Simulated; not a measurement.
## C₄H₆Te, SMILES C=C[Te]C=C: a ladder of methods at one geometry

Run with the program's Python interface.

`c4h6te.xyz`
```text
11

C     0.48530    1.89310    0.40190
C     0.75460    1.26540   -0.71580
Te    1.63390   -0.64160   -0.60470
C    -0.17410   -1.54000   -0.53020
C    -0.87110   -1.73830    0.61760
H     0.63560    1.52970    1.36740
H    -0.00330    2.91710    0.32290
H     0.59130    1.71340   -1.69730
H    -0.71460   -1.84750   -1.41060
H    -1.85190   -2.19280    0.68380
H    -0.42030   -1.41540    1.58550
```

`methods_c4h6te.py`
```python
"""C4H6Te at several levels of theory."""

from pathlib import Path

import dft as az
import numpy as np

mol = az.Crystal.molecule_from_extxyz("c4h6te.xyz")

setup = mol.calculation().basis(gaussian="def2-SVP")

print("functional    E (Ha)        dipole (D)   HOMO (eV)  LUMO (eV)")
for name in ["hse06", "r2scan", "pbe0", "cam_b3lyp", "pbe", "lda"]:
    summary = setup.functional(name).forces().orbitals().run(threads=1, pin="off", runs_dir="runs").report
    lines = Path(summary["orbitals_path"]).read_text().splitlines()
    field_of = lambda key: [line.split("=")[1].strip() for line in lines if line.startswith(key)]
    orbitals = [(27.211386 * float(e), s, float(n)) for e, s, n in zip(field_of("Ene="), field_of("Spin="), field_of("Occup="))]
    homo = max(e for e, _, n in orbitals if n > 0.5)
    lumo = min(e for e, _, n in orbitals if n < 0.5)
    dipole = 4.803205 * np.linalg.norm(summary["charge_distribution"]["dipole_moment_e_ang"])
    print(f"{name:10s} {summary['free_energy_ev'] / 27.211386246:14.6f} {dipole:9.3f} {homo:11.3f} {lumo:10.3f}")
```

```console
$ python methods_c4h6te.py
functional    E (Ha)        dipole (D)   HOMO (eV)  LUMO (eV)
hse06         -423.652095     1.361      -5.441     -1.104
r2scan        -423.847491     1.396      -5.015     -1.552
pbe0          -423.663077     1.360      -5.832     -0.719
cam_b3lyp     -423.741366     1.264      -7.040      0.511
pbe           -423.623760     1.271      -4.745     -1.684
lda           -421.980850     1.375      -4.871     -1.894
```

What to keep in mind:
- Total energies depend on the basis set; only differences at equal settings carry meaning.
- The geometry is a force-field or estimated start, not a minimum of this method, and the basis set is short of its limit. A lower total doesn't mark the better method: functionals have no common bound, and MP2 and coupled cluster aren't variational.
- def2 sets replace the cores of elements past krypton by effective core potentials.
- Levels such as HOMO and LUMO are orbital energies: with these approximate functionals they aren't the ionisation energy and electron affinity, and their gap isn't the fundamental gap.
- hse06 follows the composition of plane-wave codes, whose totals differ by tens of mHa, up to about 0.1 Ha, from the form usual in Gaussian-basis programs (wpbeh).
- It ran for 39 s on 1 thread of Arm Neoverse V1, on a shared host, peak memory 0.37 GiB.
